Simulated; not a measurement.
# BFH3NO: molecular dynamics, part 2 of 2

The plan is to follow the molecule's vibrations and see whether its bonds hold. The start is relaxed first. Runs: 250 steps of 1 fs under a Nosé-Hoover thermostat at 700 K; 250 steps of 0.5 fs at constant energy, with velocities drawn for 1000 K. SMILES of the start: NB(O)F.

RHF/def2-SVP.

### 7 Snapshots as a file

Extended XYZ, with forces in eV/Å:

```xyz
7
time_fs=31.0 T=443 dE=0.1788
B     0.066    0.053    0.032    3.073   -1.545    0.270
O    -0.058   -0.512    1.259   -0.033    0.513   -0.264
H    -0.886   -0.252    1.634   -0.015   -0.258    0.256
N     1.267    0.032   -0.745   -2.268    0.634    0.570
H     2.073   -0.470   -0.524    1.043   -0.583    0.220
H     1.149    0.333   -1.687    0.463   -0.050   -0.195
F    -0.950    0.604   -0.523   -2.262    1.288   -0.857
7
time_fs=62.0 T=65 dE=0.4699
B     0.099    0.045   -0.026   -4.941    1.333    0.520
O     0.021   -0.466    1.198    0.478   -0.876    1.468
H    -0.785   -0.692    1.621   -0.361    0.312   -0.257
N     1.252   -0.060   -0.688    5.746    0.496   -1.560
H     2.040   -0.366   -0.081   -1.396    0.211   -1.092
H     1.649    0.533   -1.428   -1.216   -0.762    0.740
F    -1.054    0.644   -0.517    1.691   -0.713    0.181
7
time_fs=94.0 T=386 dE=0.3284
B     0.049    0.027    0.034    4.204   -1.325    0.319
O    -0.074   -0.529    1.276   -0.232    0.873   -0.501
H    -0.824   -0.144    1.723    0.298   -0.489   -0.073
N     1.282    0.073   -0.760   -1.587   -0.720    1.992
H     2.100   -0.482   -0.574   -0.355    0.208   -0.034
H     1.088    0.230   -1.716    0.339    0.146   -0.787
F    -0.939    0.603   -0.528   -2.667    1.307   -0.915
7
time_fs=125.0 T=875 dE=0.1065
B     0.096    0.056    0.001   -1.595   -0.221    0.511
O    -0.021   -0.485    1.250    0.111   -0.164   -0.210
H    -0.887   -0.692    1.588    0.430    0.446   -0.439
N     1.279   -0.034   -0.737   -0.486    0.307    0.396
H     2.115   -0.327   -0.292    0.327   -0.192    0.080
H     1.409    0.533   -1.537    0.133    0.194   -0.474
F    -1.022    0.633   -0.522    1.080   -0.369    0.135
7
time_fs=156.0 T=658 dE=0.3498
B     0.085    0.046    0.007   -2.165    0.876   -0.892
O     0.011   -0.516    1.218   -0.580   -0.071    1.089
H    -0.760   -0.343    1.750    0.378   -0.103   -0.577
N     1.286    0.006   -0.677    3.257   -0.534   -3.159
H     2.078   -0.600   -0.389   -1.580    1.028    0.193
H     1.516    0.291   -1.673   -1.356   -0.351    2.465
F    -1.059    0.643   -0.539    2.047   -0.844    0.882
7
time_fs=188.0 T=579 dE=0.4542
B     0.067    0.010    0.022    4.043   -1.306    1.587
O    -0.082   -0.514    1.301   -0.774    0.814   -1.596
H    -0.996   -0.336    1.543    0.862   -0.345    0.235
N     1.272    0.046   -0.787   -3.375   -0.290    2.341
H     2.183   -0.222   -0.560    0.927   -0.321   -0.096
H     0.998    0.389   -1.662    0.938    0.405   -1.410
F    -0.925    0.608   -0.516   -2.621    1.043   -1.061
7
time_fs=219.0 T=571 dE=0.5038
B     0.093    0.053   -0.004   -4.359    2.102   -1.687
O     0.048   -0.477    1.182   -0.821   -1.499    3.116
H    -0.778   -0.649    1.621    0.349    0.339   -0.483
N     1.253   -0.038   -0.674    3.499   -0.764   -0.651
H     1.949   -0.535   -0.138   -0.230    0.091   -0.226
H     1.723    0.513   -1.339   -0.509    0.581   -0.828
F    -1.073    0.641   -0.529    2.071   -0.849    0.758
7
time_fs=250.0 T=863 dE=0.3561
B     0.079    0.046    0.009    1.715   -1.551    1.561
O    -0.071   -0.538    1.246   -0.185    1.069   -0.372
H    -0.852   -0.166    1.657    0.551   -0.580   -0.122
N     1.263    0.076   -0.740    2.031   -1.224   -2.153
H     2.158   -0.349   -0.434   -1.669    0.620   -0.252
H     1.202    0.054   -1.796    0.019    0.391    2.511
F    -0.952    0.601   -0.503   -2.462    1.274   -1.173
```

On run 1: Against a set 700 K the second half averages 632 K with a spread of 177 K. The conserved energy strays from its start by at most 3.75 meV/atom, 7.8 % of the mean kinetic energy, which is poor: the step of 1 fs is too long for the fastest motion. The bonds all hold.

### 8 Run 2

250 steps of 0.5 fs at constant energy, with velocities drawn for 1000 K, from the relaxed start.

Contents of input.yaml:

```yaml
crystal:
  periodic: [false, false, false]
  atoms:
    - { symbol: B, position_ang: [0.075875, 0.04, 0.008338] }
    - { symbol: O, position_ang: [-0.021553, -0.497286, 1.245105] }
    - { symbol: H, position_ang: [-0.875439, -0.405506, 1.636933] }
    - { symbol: "N", position_ang: [1.266578, -0.004411, -0.721658] }
    - { symbol: H, position_ang: [2.094185, -0.432052, -0.365761] }
    - { symbol: H, position_ang: [1.350191, 0.389369, -1.63399] }
    - { symbol: F, position_ang: [-0.997538, 0.628487, -0.526868] }
basis:
  gaussian: { orbitals: def2-SVP }
hamiltonian:
  xc: hf
md:
  timestep: 0.5
  n_steps: 250
  ensemble: nve
  temperature: 1000.0
  initial_velocities: maxwell_boltzmann
  seed: 968041
```

Started as:

```sh
$ dft run input.yaml --threads 1 --pin off --max-ram 2048MiB --backend cpu --events-out ev --progress --plain --runs-dir out
```

Standard output (excerpt; [...] marks lines left out):

```text
Warning: RAYON_NUM_THREADS=1 ignored (pool sized by the plan → 1); use --threads N
[...]
Functional definition: HF
[...]
767 factors; integrals over basis functions are off by at most 2.7e-4 eV
[...]
mean field -6943.22505350 eV, -255.1588144293 hartree, gradient 1.0e-5 eV, S^2 0.000000; 0 other end points of the search recorded, 0 dependent functions left out
[...]
reference -6943.22505350 eV, -255.1588144293 hartree; 16, 16 occupied and 55, 55 virtual orbitals, 767 factors
md step     0: t =     0.00 fs  T =  1000.0 K  F+E_penalty+E_count = -6943.22505350 eV  E_kin = 0.646300 eV  conserved = -6942.57875351 eV  (27 SCF iters)
[...]
md step    19: t =     9.50 fs  T =   242.6 K  F+E_penalty+E_count = -6942.73282663 eV  E_kin = 0.156763 eV  conserved = -6942.57606374 eV  (23 SCF iters)
[...]
md step    38: t =    19.00 fs  T =   477.6 K  F+E_penalty+E_count = -6942.88523432 eV  E_kin = 0.308648 eV  conserved = -6942.57658652 eV  (24 SCF iters)
[...]
md step    57: t =    28.50 fs  T =   439.9 K  F+E_penalty+E_count = -6942.86028652 eV  E_kin = 0.284291 eV  conserved = -6942.57599555 eV  (25 SCF iters)
[...]
md step    74: t =    37.00 fs  T =   671.4 K  F+E_penalty+E_count = -6943.01004995 eV  E_kin = 0.433909 eV  conserved = -6942.57614056 eV  (23 SCF iters)
md step    75: t =    37.50 fs  T =   662.7 K  F+E_penalty+E_count = -6943.00467436 eV  E_kin = 0.428289 eV  conserved = -6942.57638507 eV  (23 SCF iters)
```

### 9 More of the same log: dynamics from the start

Output, continued (excerpt; [...] marks lines left out):

```text
md step    76: t =    38.00 fs  T =   661.8 K  F+E_penalty+E_count = -6943.00463908 eV  E_kin = 0.427724 eV  conserved = -6942.57691556 eV  (23 SCF iters)
[...]
md step   100: t =    50.00 fs  T =   466.8 K  F+E_penalty+E_count = -6942.87863398 eV  E_kin = 0.301714 eV  conserved = -6942.57692029 eV  (23 SCF iters)
[...]
md step   124: t =    62.00 fs  T =   463.6 K  F+E_penalty+E_count = -6942.87612169 eV  E_kin = 0.299607 eV  conserved = -6942.57651453 eV  (24 SCF iters)
[...]
md step   148: t =    74.00 fs  T =   483.2 K  F+E_penalty+E_count = -6942.88904139 eV  E_kin = 0.312323 eV  conserved = -6942.57671873 eV  (23 SCF iters)
[...]
md step   171: t =    85.50 fs  T =   519.4 K  F+E_penalty+E_count = -6942.91180133 eV  E_kin = 0.335684 eV  conserved = -6942.57611724 eV  (23 SCF iters)
md step   172: t =    86.00 fs  T =   577.7 K  F+E_penalty+E_count = -6942.94959392 eV  E_kin = 0.373360 eV  conserved = -6942.57623372 eV  (23 SCF iters)
```

### 10 The output, continued: dynamics from the start

The log, continued (excerpt; [...] marks lines left out):

```text
md step   173: t =    86.50 fs  T =   646.4 K  F+E_penalty+E_count = -6942.99464533 eV  E_kin = 0.417779 eV  conserved = -6942.57686670 eV  (23 SCF iters)
[...]
md step   192: t =    96.00 fs  T =   587.1 K  F+E_penalty+E_count = -6942.95634773 eV  E_kin = 0.379424 eV  conserved = -6942.57692372 eV  (23 SCF iters)
[...]
md step   211: t =   105.50 fs  T =   385.1 K  F+E_penalty+E_count = -6942.82642493 eV  E_kin = 0.248895 eV  conserved = -6942.57753032 eV  (23 SCF iters)
[...]
md step   230: t =   115.00 fs  T =   401.8 K  F+E_penalty+E_count = -6942.83632820 eV  E_kin = 0.259707 eV  conserved = -6942.57662083 eV  (24 SCF iters)
[...]
md step   249: t =   124.50 fs  T =   708.7 K  F+E_penalty+E_count = -6943.03362707 eV  E_kin = 0.458065 eV  conserved = -6942.57556245 eV  (23 SCF iters)
[...]
md step   250: t =   125.00 fs  T =   749.4 K  F+E_penalty+E_count = -6943.06036136 eV  E_kin = 0.484312 eV  conserved = -6942.57604891 eV  (28 SCF iters)
Total energy: -6943.06036136 eV, -255.1527621045 hartree
Atom 0 at     0.087156     0.007762    -0.018877 Å, force    -0.686422     0.397918     1.126437 eV/Å
Atom 1 at    -0.035442    -0.479938     1.236314 Å, force    -1.233712     0.006576     0.664953 eV/Å
Atom 2 at    -0.913663    -0.279938     1.600020 Å, force     1.375096    -0.428563    -0.488134 eV/Å
Atom 3 at     1.270422     0.004785    -0.721338 Å, force     1.954702    -1.210871     0.848041 eV/Å
Atom 4 at     2.127612    -0.436292    -0.307210 Å, force    -1.725649     1.149473    -1.251935 eV/Å
Atom 5 at     1.315671     0.503774    -1.577583 Å, force     0.550209    -0.065302    -0.332796 eV/Å
Atom 6 at    -0.993008     0.612934    -0.508356 Å, force    -0.234224     0.150769    -0.566565 eV/Å
Dipole moment:     0.176962     0.015045    -0.058417 e Å
```

It took 2.6 min on 1 thread of Arm Neoverse V2, shared host; peak memory 0.11 GiB.

### 11 The trajectory

The trajectory, every 13 steps (energies from step 0):

```tsv
time (fs)	T (K)	potential energy change (meV/atom)	total energy change (meV/atom)
0.0	1000	0.0	0.00
6.5	372	58.5	0.51
13.0	333	61.8	0.20
19.5	476	48.7	0.31
26.0	439	52.1	0.26
32.5	690	29.0	0.38
39.0	632	34.1	0.12
45.5	126	81.2	0.43
52.0	632	34.3	0.27
58.5	643	33.1	0.18
65.0	419	54.0	0.40
71.5	584	38.6	0.18
78.0	238	70.7	0.37
84.5	437	52.3	0.28
91.0	857	13.4	0.26
97.5	445	51.5	0.29
104.0	267	68.0	0.39
110.5	513	45.1	0.11
117.0	391	56.6	0.40
123.5	710	27.1	0.35
125.0	749	23.5	0.39
```

time (fs), T (K) and a bar:
```
      0.0       1000 ##############################
      5.5        510 ############
     11.0        210 #
     16.5        491 ###########
     21.5        476 ###########
     27.0        429 #########
     32.5        690 ###################
     38.0        662 ##################
     43.5        229 ##
     49.0        328 #####
     54.5        712 ###################
     60.0        557 ##############
     65.0        419 #########
     70.5        573 ##############
     76.0        389 ########
     81.5        178 
     87.0        712 ###################
     92.5        848 ########################
     98.0        397 ########
    103.5        244 ##
    108.5        421 #########
    114.0        478 ###########
    119.5        500 ############
    125.0        749 #####################
```

Maxima of the velocity power spectrum (cm⁻¹, relative height; resolution about 530 cm⁻¹): 600 (100), 870 (97), 3940 (23).

### 12 Frames from the trajectory

Extended XYZ, with forces in eV/Å:

```xyz
7
time_fs=15.5 T=405 dE=0.3871
B     0.059    0.064   -0.005   -0.177   -0.856    1.017
O     0.000   -0.513    1.230   -0.310    0.402    0.096
H    -0.613   -0.099    1.820   -0.183   -0.351   -0.165
N     1.245   -0.007   -0.699    0.501   -1.996    1.015
H     1.932   -0.684   -0.431    0.081    0.389    0.187
H     1.547    0.647   -1.321    0.661    1.635   -2.196
F    -1.006    0.614   -0.545   -0.575    0.776    0.045
7
time_fs=31.0 T=647 dE=0.2297
B     0.070    0.018   -0.001   -0.076    0.672   -0.190
O    -0.010   -0.512    1.270   -0.535    0.602   -0.961
H    -0.831   -0.368    1.741    0.593   -0.066   -0.577
N     1.316   -0.025   -0.735   -1.139   -0.637    2.434
H     2.189   -0.306   -0.278   -1.137    0.279   -0.617
H     1.406    0.409   -1.607    0.206    0.461   -0.971
F    -1.051    0.659   -0.544    2.089   -1.311    0.882
7
time_fs=47.0 T=243 dE=0.4906
B     0.082    0.052    0.020    1.015    0.011   -0.994
O    -0.042   -0.464    1.203   -0.480   -1.549    3.070
H    -0.955   -0.641    1.397    0.365    0.284    0.345
N     1.232   -0.014   -0.724    2.943    0.020   -0.328
H     2.141   -0.044   -0.251   -1.052   -0.384   -0.860
H     1.255    0.067   -1.724    0.088    0.380    0.428
F    -0.952    0.610   -0.485   -2.880    1.237   -1.661
7
time_fs=62.5 T=470 dE=0.3444
B     0.104    0.054    0.030   -0.167   -0.682   -0.025
O    -0.058   -0.515    1.313   -0.262    1.207   -2.187
H    -0.961   -0.422    1.632    0.894   -0.073   -0.348
N     1.326    0.012   -0.770   -1.972    0.705   -0.032
H     2.128   -0.571   -0.586   -0.467    0.411    0.056
H     1.305    0.469   -1.702    0.142   -0.917    1.598
F    -1.021    0.627   -0.545    1.831   -0.651    0.939
7
time_fs=78.0 T=238 dE=0.4947
B     0.058   -0.003   -0.008   -0.412    0.645    0.953
O    -0.016   -0.477    1.224   -1.103   -0.627    2.264
H    -0.766   -0.184    1.753    0.704   -0.544   -0.819
N     1.238    0.031   -0.672    1.197    1.744   -2.512
H     1.817   -0.736   -0.683    1.746   -1.430    0.244
H     1.352    0.653   -1.469   -0.217   -0.848    0.487
F    -0.962    0.600   -0.535   -1.915    1.059   -0.617
7
time_fs=94.0 T=749 dE=0.1646
B     0.082    0.038    0.014   -0.694    0.410   -0.534
O    -0.009   -0.517    1.266   -0.921    0.699   -0.645
H    -0.874   -0.413    1.673    0.880   -0.066   -0.432
N     1.299   -0.001   -0.719   -2.513    0.750   -0.414
H     2.106   -0.357   -0.328    1.606   -0.837    0.836
H     1.377    0.211   -1.694   -0.168    0.151    0.223
F    -1.038    0.649   -0.550    1.811   -1.107    0.968
7
time_fs=109.5 T=510 dE=0.3177
B     0.066    0.080    0.005    1.225   -1.027   -0.040
O    -0.023   -0.497    1.224   -1.242   -0.024    0.652
H    -0.931   -0.594    1.542    1.212    0.380   -0.296
N     1.290   -0.029   -0.719   -0.069    0.478    0.995
H     2.179    0.020   -0.250   -0.405   -0.438   -0.070
H     1.372   -0.040   -1.700   -0.138    0.428   -0.674
F    -1.011    0.633   -0.506   -0.585    0.203   -0.566
7
time_fs=125.0 T=749 dE=0.1647
B     0.087    0.008   -0.019   -0.686    0.398    1.126
O    -0.035   -0.480    1.236   -1.234    0.007    0.665
H    -0.914   -0.280    1.600    1.375   -0.429   -0.488
N     1.270    0.005   -0.721    1.955   -1.211    0.848
H     2.128   -0.436   -0.307   -1.726    1.149   -1.252
H     1.316    0.504   -1.578    0.550   -0.065   -0.333
F    -0.993    0.613   -0.508   -0.234    0.151   -0.567
```

Reading of run 2. The temperature starts at 1000 K and averages 486 K in the second half, where it ranges from 164 to 860 K. About half is expected from a start at a minimum: kinetic energy passes into potential energy until both shares match. The total energy strays from its start by at most 0.54 meV/atom, 1.2 % of the mean kinetic energy, so a step of 0.5 fs is short enough over this time. The bonding pattern survives the run.

### 13 Results

What follows sums up all 2 parts.

| quantity | value |
| --- | --- |
| relaxation of the start | 8 moves, 1.478 eV lower |
| run 1: length | 250 steps of 1 fs |
| run 1: temperature, first and last step | 700 and 863 K |
| run 1: temperature, second half | mean 632 K, from 156 to 1097 K |
| run 1: potential energy, second half | +59 meV/atom from this run's first step |
| run 1: largest change of the conserved energy | 3.75 meV/atom |
| run 1: bonds formed or broken | 0 |
| run 2: length | 250 steps of 0.5 fs |
| run 2: temperature, first and last step | 1000 and 749 K |
| run 2: temperature, second half | mean 486 K, from 164 to 860 K |
| run 2: potential energy, second half | +48 meV/atom from this run's first step |
| run 2: largest change of the total energy | 0.54 meV/atom |
| run 2: bonds formed or broken | 0 |

**Reading.** Mean temperatures of the second halves: 632 K, 486 K. No bond formed or broke in any run. Averages from a run of 125 fs with 7 atoms are rough. The nuclei move classically, without zero-point motion, which matters most for hydrogen.
